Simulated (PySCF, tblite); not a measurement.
# 1-bromo-2-chloropropane (C₃H₆BrCl): isotopologues and vibrational averages

Aim: rotational constants, zero-point energies and shieldings of isotopologues of 1-bromo-2-chloropropane (C₃H₆BrCl) (`C[C@H](Cl)CBr`).

Computed with tblite 0.8.0 (tight binding) and PySCF 2.14.0 (DFT, with response routines of our own); each step states its level. Atoms count from 0 throughout.

## (1) The starting structure

11 atoms, charge 0, multiplicity 1; geometry from: force field or distance geometry start.

Bonds of the start (Å): C0–C1 1.59, C0–H5 1.05, C0–H6 1.11, C0–H7 1.06, C1–C3 1.51, C1–Cl2 1.76, C1–H8 1.06, C3–Br4 1.95, C3–H10 1.06, C3–H9 1.16.

## (2) GFN2-xTB relaxation, lowest of a short conformer search

Job settings and geometry (Å):

```
{"job": {"xc": "GFN2-xTB", "basis": "xTB", "kind": "relax"}, "charge": 0, "multiplicity": 1}
C      1.187900    -0.411800     0.216100
C      0.106300     0.565500    -0.414600
Cl     0.507200     2.199000     0.112100
C     -1.243000     0.089500     0.056600
Br    -1.451500    -1.757500    -0.545000
H      2.138700    -0.078300    -0.073500
H      1.038700    -0.477000     1.315700
H      0.998900    -1.373900    -0.199200
H      0.114100     0.485400    -1.472900
H     -1.357900     0.053100     1.212500
H     -2.017800     0.716700    -0.311800
```

Command:

```bash
$ OMP_NUM_THREADS=1 python ens_run.py task.json out
```

One launch serves the whole session.

The log of the run:

```text
step      E/eV     max force
  0    -492.69824    2.836
  1    -492.92261    0.808
  2    -492.95702    0.644
  3    -492.98678    0.571
  4    -493.02365    0.567
  5    -493.04357    0.437
  6    -493.05876    0.326
  7    -493.06855    0.239
  8    -493.07763    0.363
  9    -493.08535    0.331
 10    -493.09006    0.174
 11    -493.09273    0.158
 12    -493.09490    0.130
 13    -493.09686    0.147
 14    -493.09814    0.079
 15    -493.09869    0.055
 16    -493.09897    0.044
 17    -493.09920    0.050
 18    -493.09939    0.035
 19    -493.09953    0.031
 20    -493.09970    0.036
 21    -493.09991    0.054
 22    -493.10014    0.046
 23    -493.10034    0.038
 24    -493.10047    0.027
 25    -493.10056    0.024
 26    -493.10062    0.021
 27    -493.10067    0.018
 28    -493.10071    0.017
 29    -493.10078    0.031
 30    -493.10088    0.038
 31    -493.10100    0.033
 32    -493.10113    0.040
 33    -493.10126    0.041
 34    -493.10146    0.058
 35    -493.10174    0.071
 36    -493.10201    0.051
 37    -493.10217    0.028
 38    -493.10225    0.023
 39    -493.10230    0.027
 40    -493.10236    0.024
 41    -493.10241    0.020
 42    -493.10243    0.011
 43    -493.10244    0.011
 44    -493.10245    0.010
 45    -493.10245    0.006
 46    -493.10246    0.004
 47    -493.10246    0.004
 48    -493.10246    0.007
 49    -493.10247    0.008
 50    -493.10247    0.006
 51    -493.10247    0.006
 52    -493.10248    0.006
 53    -493.10248    0.006
 54    -493.10249    0.005
 55    -493.10249    0.006
 56    -493.10249    0.004
 57    -493.10250    0.005
 58    -493.10250    0.005
 59    -493.10251    0.006
 60    -493.10251    0.006
 61    -493.10251    0.003
```

The energy fell by 0.404 eV, and the atoms moved 0.14 Å (root mean square).

## (3) Tight optimisation and Hessian

Job settings and geometry (Å):

```
{"job": {"xc": "PBE0", "basis": "pcSseg-1", "grid": 2, "temperatures": [300, 700], "kind": "geom"}, "charge": 0, "multiplicity": 1}
C      1.220792    -0.398027     0.219834
C      0.126790     0.463324    -0.380273
Cl     0.360191     2.173628     0.133762
C     -1.264936     0.068168     0.072311
Br    -1.743338    -1.682283    -0.635664
H      2.197290    -0.047663    -0.104003
H      1.181391    -0.363653     1.306749
H      1.097395    -1.429409    -0.105974
H      0.187587     0.465395    -1.472277
H     -1.324249    -0.003126     1.157858
H     -2.017216     0.764329    -0.296177
```

The log of the run:

```text
step   0  E = -85753.7479753 eV  max force = 0.38824
step   1  E = -85753.7566687 eV  max force = 0.06173
step   2  E = -85753.7568241 eV  max force = 0.00534
step   3  E = -85753.7568251 eV  max force = 0.00064
step   4  E = -85753.7568251 eV  max force = 0.00064
step   5  E = -85753.7568252 eV  max force = 0.00028
harmonic wavenumbers (cm-1): 105.2 184.7 239.0 258.3 349.5 414.9 648.5 706.0 860.9 920.1 1031.9 1063.0 1160.0 1201.2 1248.2 1285.7 1371.9 1408.8 1465.7 1478.9 1487.1 3059.9 3113.3 3121.0 3147.8 3160.9 3194.7
```

Wall time 14 min (1 thread of Arm Neoverse V1, shared host); peak memory 0.69 GiB.

## (4) Displacements along the modes, parent

Job settings and geometry (Å):

```
{"job": {"xc": "PBE0", "basis": "pcSseg-1", "grid": 2, "temperatures": [300, 700], "kind": "vib", "mass_numbers": [12, 12, 35, 12, 79, 1, 1, 1, 1, 1, 1]}, "charge": 0, "multiplicity": 1}
C      1.231985    -0.398006     0.217013
C      0.128225     0.451513    -0.365977
Cl     0.354101     2.180798     0.143021
C     -1.270280     0.067213     0.068248
Br    -1.763152    -1.685735    -0.627366
H      2.210223    -0.041772    -0.117374
H      1.207389    -0.370583     1.311822
H      1.108212    -1.436369    -0.110020
H      0.181423     0.470332    -1.458290
H     -1.353129     0.009429     1.155712
H     -2.013300     0.763863    -0.320643
```

The log of the run:

```text
mode    cm-1    km/mol   phi_rrr   E(+)/cm-1  E(-)/cm-1
  1    105.16     3.64      -6.2      19.78      19.69
  2    184.73     4.83     -21.0      32.50      34.19
  3    238.98     1.41      -9.9      43.15      43.89
  4    258.31     0.27      -1.1      60.16      59.84
  5    349.45     2.02     -29.4      62.07      64.24
  6    414.93     0.73      27.4      76.08      74.13
  7    648.47    70.31      56.9     118.96     114.83
  8    705.98     4.86     107.2     131.19     123.27
  9    860.89     2.88     -40.8     154.66     157.16
 10    920.09     4.59     -95.3     162.38     169.49
 11   1031.94    22.02       4.0     186.29     185.96
 12   1062.97     6.70      28.8     192.83     190.76
 13   1159.97     2.75     -19.6     208.18     209.65
 14   1201.21    31.14      29.7     217.77     215.69
 15   1248.23     9.37       1.2     225.36     225.16
 16   1285.66     0.67     -34.9     230.83     232.99
 17   1371.90     0.96     -10.4     247.11     247.59
 18   1408.78    18.22     106.9     257.73     249.96
 19   1465.68     9.05     -58.7     261.80     266.06
 20   1478.85    10.58      -9.7     265.86     266.64
 21   1487.12     8.48     -60.8     265.53     269.92
 22   3059.86     6.19   -1061.5     514.28     590.66
 23   3113.25     0.58    1246.0     607.69     518.09
 24   3121.05     2.91     343.6     575.78     551.12
 25   3147.79     5.92    -268.4     559.59     578.80
 26   3160.91     5.44    1104.2     611.90     532.72
 27   3194.73     0.09    -498.9     560.03     595.99
```

Run time: 17 min. Hardware: 1 thread of Arm Neoverse V1, shared host; peak memory 0.69 GiB.

## (5) Displacements along the modes, 2H at atom 8

Changed since step 4:

```diff
@@ -1,2 +1,2 @@
-{"job": {"xc": "PBE0", "basis": "pcSseg-1", "grid": 2, "temperatures": [300, 700], "kind": "vib", "mass_numbers": [12, 12, 35, 12, 79, 1, 1, 1, 1, 1, 1]}, "charge": 0, "multiplicity": 1}
+{"job": {"xc": "PBE0", "basis": "pcSseg-1", "grid": 2, "temperatures": [300, 700], "kind": "vib", "mass_numbers": [12, 12, 35, 12, 79, 1, 1, 1, 2, 1, 1]}, "charge": 0, "multiplicity": 1}
 C      1.231985    -0.398006     0.217013
```

The log of the run:

```text
mode    cm-1    km/mol   phi_rrr   E(+)/cm-1  E(-)/cm-1
  1    104.32     3.58      -6.0      19.64      19.52
  2    182.16     4.78     -20.4      32.07      33.68
  3    238.14     1.34     -10.8      42.90      43.69
  4    258.11     0.25      -1.6      60.55      60.28
  5    347.26     1.95      28.8      63.81      61.71
  6    409.84     0.66     -27.7      73.20      75.17
  7    646.86    70.86     -23.8     115.74     117.46
  8    689.58     2.38    -106.9     120.25     128.21
  9    819.67     1.73      17.6     148.70     147.81
 10    839.69     0.35      31.2     152.49     150.37
 11    933.57     4.75      42.7     169.85     166.73
 12    972.09     3.88     -66.8     172.62     177.77
 13   1065.43    24.24     -41.2     190.58     193.52
 14   1105.64    28.38     -32.0     198.29     200.36
 15   1206.51     8.17      56.5     219.30     215.46
 16   1256.37     3.17     -17.7     226.23     227.32
 17   1273.76     6.13     -32.0     228.50     230.80
 18   1402.53    17.84    -121.0     248.49     257.17
 19   1465.60     8.45      58.4     266.04     261.79
 20   1476.37    11.84      10.9     266.26     265.37
 21   1486.57     8.77      61.6     269.85     265.41
 22   2298.64     1.95    1237.0     461.26     372.38
 23   3059.89     6.29    1061.8     590.68     514.27
 24   3118.33     2.18   -1374.2     514.71     613.46
 25   3146.15     4.48     -86.5     566.14     572.26
 26   3160.24     5.11   -1161.3     530.71     613.98
 27   3193.96     0.01     526.2     596.91     559.01
```

It took 17 min on 1 thread of Arm Neoverse V1, shared host; peak memory 0.69 GiB.

## (6) Vibrational averages by isotopologue

Job settings and geometry (Å):

```
{"job": {"xc": "PBE0", "basis": "pcSseg-1", "grid": 2, "temperatures": [300, 700], "kind": "iso"}, "charge": 0, "multiplicity": 1}
C      1.231985    -0.398006     0.217013
C      0.128225     0.451513    -0.365977
Cl     0.354101     2.180798     0.143021
C     -1.270280     0.067213     0.068248
Br    -1.763152    -1.685735    -0.627366
H      2.210223    -0.041772    -0.117374
H      1.207389    -0.370583     1.311822
H      1.108212    -1.436369    -0.110020
H      0.181423     0.470332    -1.458290
H     -1.353129     0.009429     1.155712
H     -2.013300     0.763863    -0.320643
```

The log of the run:

```text
parent
  Be/MHz 6780.677 934.259 846.485
  B0/MHz 6708.472 929.105 841.293
  ZPE/cm-1 18843.4
  <sigma>(0 K)/ppm 157.179 117.659 709.890 133.760 2252.939 29.181 29.694 28.658 26.946 27.687 27.221
2H at atom 8
  Be/MHz 6603.189 929.185 844.973
  B0/MHz 6532.554 924.135 839.853
  ZPE/cm-1 18078.6
  <sigma>(0 K)/ppm 157.328 118.067 711.615 133.874 2253.789 29.189 29.699 28.666 27.089 27.690 27.225
```

Rotational constants (MHz) at equilibrium and in the ground state:

```csv
isotopologue,Be,B0,zero-point change (cm⁻¹)
parent,"6780.7, 934.3, 846.5","6708.5, 929.1, 841.3",0.0
2H at atom 8,"6603.2, 929.2, 845.0","6532.6, 924.1, 839.9",-764.8
```

Shieldings of the first species (ppm): at equilibrium, the vibrational parts at 0 K, and the averages:

```csv
atom,equilibrium,anharmonic,harmonic,0 K,300 K,700 K
C0,161.81,0.12,-4.75,157.18,156.80,155.85
C1,122.13,-1.93,-2.54,117.66,117.28,115.84
Cl2,735.71,-4.00,-21.82,709.89,703.67,685.76
C3,137.85,-1.51,-2.57,133.76,133.29,131.97
Br4,2304.87,-11.30,-40.63,2252.94,2243.37,2214.37
H5,29.86,0.04,-0.72,29.18,29.15,29.04
H6,30.38,0.02,-0.70,29.69,29.63,29.44
H7,29.34,0.07,-0.75,28.66,28.66,28.62
H8,27.66,-0.21,-0.50,26.95,26.90,26.71
H9,28.32,-0.15,-0.48,27.69,27.65,27.51
H10,27.88,-0.14,-0.52,27.22,27.19,27.08
```

Isotope effects on the shieldings at 0 K (ppb; positive means more shielded):

```csv
atom,2H at atom 8
C0,149
C1,408
Cl2,1724
C3,114
Br4,850
H5,8
H6,4
H7,8
H8,143
H9,3
H10,5
```

## (7) Results

| quantity | value |
| --- | --- |
| point group | C1 |
| B0 of the first species | 6708.5, 929.1, 841.3 MHz |
| zero-point energy | 18843 cm⁻¹ |
| zero-point change of σ(Br4) | -51.93 ppm |

**Reading.** Zero-point motion changes the shielding of Br4 most, by -51.93 ppm. The largest secondary isotope effect is 1724 ppb on Cl2, 2 bonds from the change (2H at atom 8). The job flags a low mode; perturbation theory is less sure for low modes. Internal rotors are held in one well. Spin-orbit coupling is left out, which matters at and beside the heavy atoms.
